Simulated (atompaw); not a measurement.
**A PAW (atompaw) potential for arsenic, from input to tests**

Do these settings give a usable potential? It is generated, then checked for scattering, ghosts and hardness.

The numbers are computed with atompaw 4.2.0.5 (PBE, scalar-relativistic, spin-unpolarised reference atom).

### Step 1. The atom and the settings

The settings as typed:

```json
{
 "element": "arsenic (As, Z = 33)",
 "type": "PAW",
 "frozen core": "[Ar]",
 "valence charge": "15",
 "reference configuration": "3d10 4s2 4p3",
 "partial waves": "4s (bound): rc 1.75 bohr; 4s channel at -0.55 Ry: rc 1.75 bohr; 4p (bound): rc 1.75 bohr; 4p channel at 4.1 Ry: rc 1.60 bohr; 3d (bound): rc 1.05 bohr; 3d channel at -1.75 Ry: rc 1.05 bohr",
 "local potential": "troulliermartins scheme with l = 3 at 0 Ry, radius 1.45 bohr",
 "core correction": "smooth core density matched at 0.90 bohr",
 "augmentation charge": "sinc compensation charge, radius 1.55 bohr; PAW radius 1.75 bohr; waves and projectors: custom rrkj gramschmidtortho"
}
```

An earlier all-electron run gives the scale for the radii.

All-electron outer shells of the reference configuration (PBE, scalar-relativistic, ld1.x):

| shell | level (eV) | outermost node (bohr) | outermost maximum (bohr) |
| --- | --- | --- | --- |
| 3s | -190.31 | 0.25 | 0.52 |
| 3p | -133.68 | 0.22 | 0.52 |
| 3d | -40.65 | – | 0.47 |
| 4s | -14.49 | 0.73 | 1.61 |
| 4p | -5.19 | 0.78 | 2.00 |

### Step 2. Generating the potential

The input, As.input:

```
As 33
GGA-PBE scalarrelativistic loggrid 1500 logderivrange -5 5 251
4 4 3 0 0 0
4 1 3
0 0 0
c
c
c
v
c
c
v
v
2
1.75 1.55 1.45 0.90
y
-0.55
n
y
4.1
n
y
-1.75
n
custom rrkj gramschmidtortho sinc
3 0 troulliermartins
1.75
1.75
1.75
1.60
1.05
1.05
PWSCFOUT
UPFDX 0.0125d0 UPFXMIN -7.d0 UPFZMESH 33.d0
END
```

Run with:

```console
atompaw < As.input > As.log
```

What the program wrote to the file As (summary file):

```text
 Completed calculations for As (AE)

 Exchange-correlation type: GGA, Perdew-Burke-Ernzerhof

 Radial integration grid is logarithmic 
 r0 =   2.5579037E-04 h =   8.4410822E-03   n =      1500 rmax =   8.0000000E+01

 Scalar relativistic calculation

 AEatom converged in  44 iterations
   nz     =  33.00
   delta  =       9.973323633594E-17

 All Electron Orbital energies:         
  n  l      occupancy      energy
  1  0      2.0000000E+00 -8.6136952E+02
  2  0      2.0000000E+00 -1.0927484E+02
  3  0      2.0000000E+00 -1.3987206E+01
  4  0      2.0000000E+00 -1.0653065E+00
  2  1      6.0000000E+00 -9.5816696E+01
  3  1      6.0000000E+00 -9.8251152E+00
  4  1      3.0000000E+00 -3.8182663E-01
  3  2      1.0000000E+01 -2.9873931E+00

 Total energy
   Total                    :    -4521.61307781470441

 ---
 Completed calculations for As (SC)

 Exchange-correlation type: GGA, Perdew-Burke-Ernzerhof

 Radial integration grid is logarithmic 
 r0 =   2.5579037E-04 h =   8.4410822E-03   n =      1500 rmax =   8.0000000E+01

 Scalar relativistic calculation

 SCatom converged in   2 iterations
   nz     =  33.00
   delta  =       8.498876756854E-17

 Valence Electron Orbital energies:         
  n  l      occupancy      energy
   4  0      2.0000000E+00 -1.0653065E+00
   4  1      3.0000000E+00 -3.8182663E-01
   3  2      1.0000000E+01 -2.9873931E+00

 Total energy
   Total                    :    -4521.61307781437154
   Valence                  :     -356.42937347159125

 PAW parameters: 
       lmax =            2
         rc =    1.7621163291561448     
        irc =         1048
   rc_shape =    1.5525204698859403     
    rc_vloc =    1.4511256307929303     
    rc_core =   0.90441443487670592     
   Vloc: Norm-conserving Troullier-Martins with l= 3;e=   0.0000E+00
   Projector type: RRKJ pseudization + Gram-Schmidt ortho.
   Sinc^2 compensation charge shape zeroed at   1.5525E+00

 Number of basis functions     6
 No.   n  nodes  l      Energy         Cp coeff         Occ
  1    4    3    0   -0.1065307E+01  0.1000000E+01  0.2000000E+01
  2  999    4    0   -0.5500000E+00  0.4807253E-03  0.0000000E+00
  3    4    2    1   -0.3818266E+00  0.1000000E+01  0.3000000E+01
  4  999    3    1    0.4100000E+01  0.6729825E-01  0.0000000E+00
  5    3    0    2   -0.2987393E+01  0.1000000E+01  0.1000000E+02
  6  999    1    2   -0.1750000E+01  0.4127326E-02  0.0000000E+00

 Eigenvalues of overlap operator (in the basis of projectors):
    1        2.36051232E-02
    2        1.62633395E-01
    3        1.33169743E+00
    4        3.35955070E+00
    5        9.42380112E+00
    6        3.16577192E+01

 Orbital leakage outside PAW augmentation regions
   orb  is_core?  %out_of_sphere
   1 0    T          -0.00
   2 0    T           0.00
   3 0    T           0.03
   4 0    F          54.71
   2 1    T           0.00
   3 1    T           0.10
   4 1    F          76.25
   3 2    F           1.23

 Summary of PAW energies
   Total valence energy     :   -356.42931852622303
   Smooth energy            :     46.54993383094406
   One center               :   -402.97925235716707
   Smooth kinetic           :     90.90318758941521
   Vloc energy              :    -27.82428727767441
   Smooth exch-corr         :    -28.13929416938153
   One-center xc            :   -139.07224059593386
```

Run time: 4.7 s. Hardware: 1 thread of AMD EPYC 9R45, shared host.

All-electron and pseudo partial waves u(r) = r·R(r), from the program's wave files:

```
r (bohr)    4p AE   4p PS
   0.067   0.1388  0.0024
   0.135   0.1512  0.0095
   0.202   0.0311  0.0211
   0.269  -0.1109  0.0371
   0.337  -0.2183  0.0574
   0.404  -0.2720  0.0810
   0.471  -0.2783  0.1079
   0.538  -0.2481  0.1376
   0.606  -0.1923  0.1701
   0.673  -0.1222  0.2038
   0.740  -0.0447  0.2388
   0.808   0.0363  0.2752
   0.875   0.1148  0.3112
   0.942   0.1896  0.3471
   1.010   0.2605  0.3830
   1.077   0.3243  0.4174
   1.144   0.3820  0.4505
   1.212   0.4342  0.4824
   1.279   0.4795  0.5121
   1.346   0.5189  0.5397
   1.413   0.5528  0.5651
   1.481   0.5819  0.5884
   1.548   0.6058  0.6087
   1.615   0.6253  0.6262
   1.683   0.6409  0.6411
   1.750   0.6526  0.6526
```

### Step 3. Logarithmic derivatives

Taken from the files of the generation run. The phase is arctan(r·u′/u) with u = r·R, unwrapped, with energies in Ry. A pole is an energy at which the radial function vanishes at the test radius. The pseudo phase is shifted by a multiple of π to meet the all-electron one at the reference energy. Levels narrower than the energy grid can be missing from the poles. The last column is the largest difference on the grid between −1 and +1 Ry.

| channel | radius (bohr) | reference (Ry) | poles AE | poles PS | window around the reference with phases within 0.05 rad (Ry) | largest difference near zero (rad) |
| --- | --- | --- | --- | --- | --- | --- |
| s | 1.76 | -1.07 | 3.20 | 0.70, 3.22 | below 0.7 | 3.140 |
| p | 1.76 | -0.38 | 5.00 | 4.99 | the whole range | 0.001 |
| d | 1.76 | -2.99 | -2.83 | -2.83 | the whole range | 0.001 |

Phases (rad) along the scan:

```
E (Ry)    s AE    s PS    p AE    p PS
 -5.00   1.226   1.226   1.280   1.278
 -4.52   1.194   1.193   1.261   1.259
 -4.04   1.151   1.151   1.237   1.235
 -3.56   1.094   1.093   1.208   1.206
 -3.08   1.012   1.012   1.171   1.169
 -2.60   0.887   0.887   1.122   1.121
 -2.12   0.681   0.680   1.056   1.056
 -1.64   0.323   0.323   0.962   0.961
 -1.16  -0.213  -0.213   0.817   0.816
 -0.68  -0.716  -0.716   0.579   0.579
 -0.20  -1.031  -1.031   0.189   0.189
  0.28  -1.215  -1.215  -0.327  -0.327
  0.76  -1.329  -4.464  -0.764  -0.765
  1.24  -1.406  -4.546  -1.039  -1.040
  1.72  -1.462  -4.602  -1.206  -1.207
  2.20  -1.505  -4.645  -1.314  -1.314
  2.68  -1.539  -4.680  -1.388  -1.388
  3.16  -1.569  -4.709  -1.443  -1.443
  3.64  -1.595  -4.734  -1.486  -1.486
  4.12  -1.618  -4.758  -1.520  -1.520
  4.60  -1.640  -4.779  -1.549  -1.550
```

### Step 4. Cutoff and ghost test in a Bessel basis

A separate test, outside the generator: the pseudo-atom's Hamiltonian at the reference potential is diagonalised in spherical Bessel functions j_l(qr) that vanish at 20 bohr, with q² up to the cutoff.

All-electron valence levels (Ry): 4s -1.0653, 4p -0.3818, 3d -2.9874. The lowest levels of each channel (Ry) by cutoff; the last column sums, over occupied levels, occupation times the distance from the level at 400 Ry. A positive value at high cutoff is not a bound level.

```
cutoff (Ry)     s #1     p #1     d #1    f #1  Σ f·Δε (mRy)
          8  -1.0629  -0.3805   0.0581  0.1125       30463.8
         18  -1.0652  -0.3817   0.0116  0.1125       29991.1
         30  -1.0653  -0.3818  -0.7519  0.1125       22355.2
         50  -1.0654  -0.3819  -2.4909  0.1125        4964.9
         80  -1.0654  -0.3819  -2.9646  0.1125         228.4
        120  -1.0654  -0.3819  -2.9857  0.1125          16.9
        140  -1.0654  -0.3819  -2.9867  0.1125           7.5
        180  -1.0654  -0.3819  -2.9873  0.1125           1.6
        230  -1.0654  -0.3819  -2.9874  0.1125           0.6
        300  -1.0654  -0.3819  -2.9874  0.1125           0.2
        400  -1.0654  -0.3819  -2.9874  0.1125           0.0
```

The sum stays within 10 mRy from 140 Ry and within 1 mRy from 230 Ry. The sum leaves out empty levels, which can need more. Ghost test: no level below the all-electron spectrum of its channel (s, p, d, f tested).

### Step 5. Results

| quantity | value |
| --- | --- |
| cutoffs for 10 and 1 mRy, occupied levels | 140 Ry and 230 Ry |
| bound ghosts | none found |
| largest phase difference near zero energy, channels read | 3.140 rad |
| lowest eigenvalue of the overlap (Bessel basis) | 0.318 (s) |
| share of valence orbitals outside the PAW sphere | 4s 55 %, 4p 76 %, 3d 1 % |
| UPF file | written |

**Reading.** The potential is very hard: the looser tolerance needs 140 Ry. The slowest occupied level is 3d: taken alone it needs 140 Ry to come within 1 mRy, against 12 Ry for 4s. The Bessel-basis test finds no level below the valence levels. Near zero energy the largest phase difference among the channels read is 3.14 rad, in the s channel. A step near π is an extra or missing state, not a misfit of shape. The pseudo curves have a pole with no partner nearby in the atom's: s at 0.70 Ry. At positive energy that is a spurious or a displaced resonance.
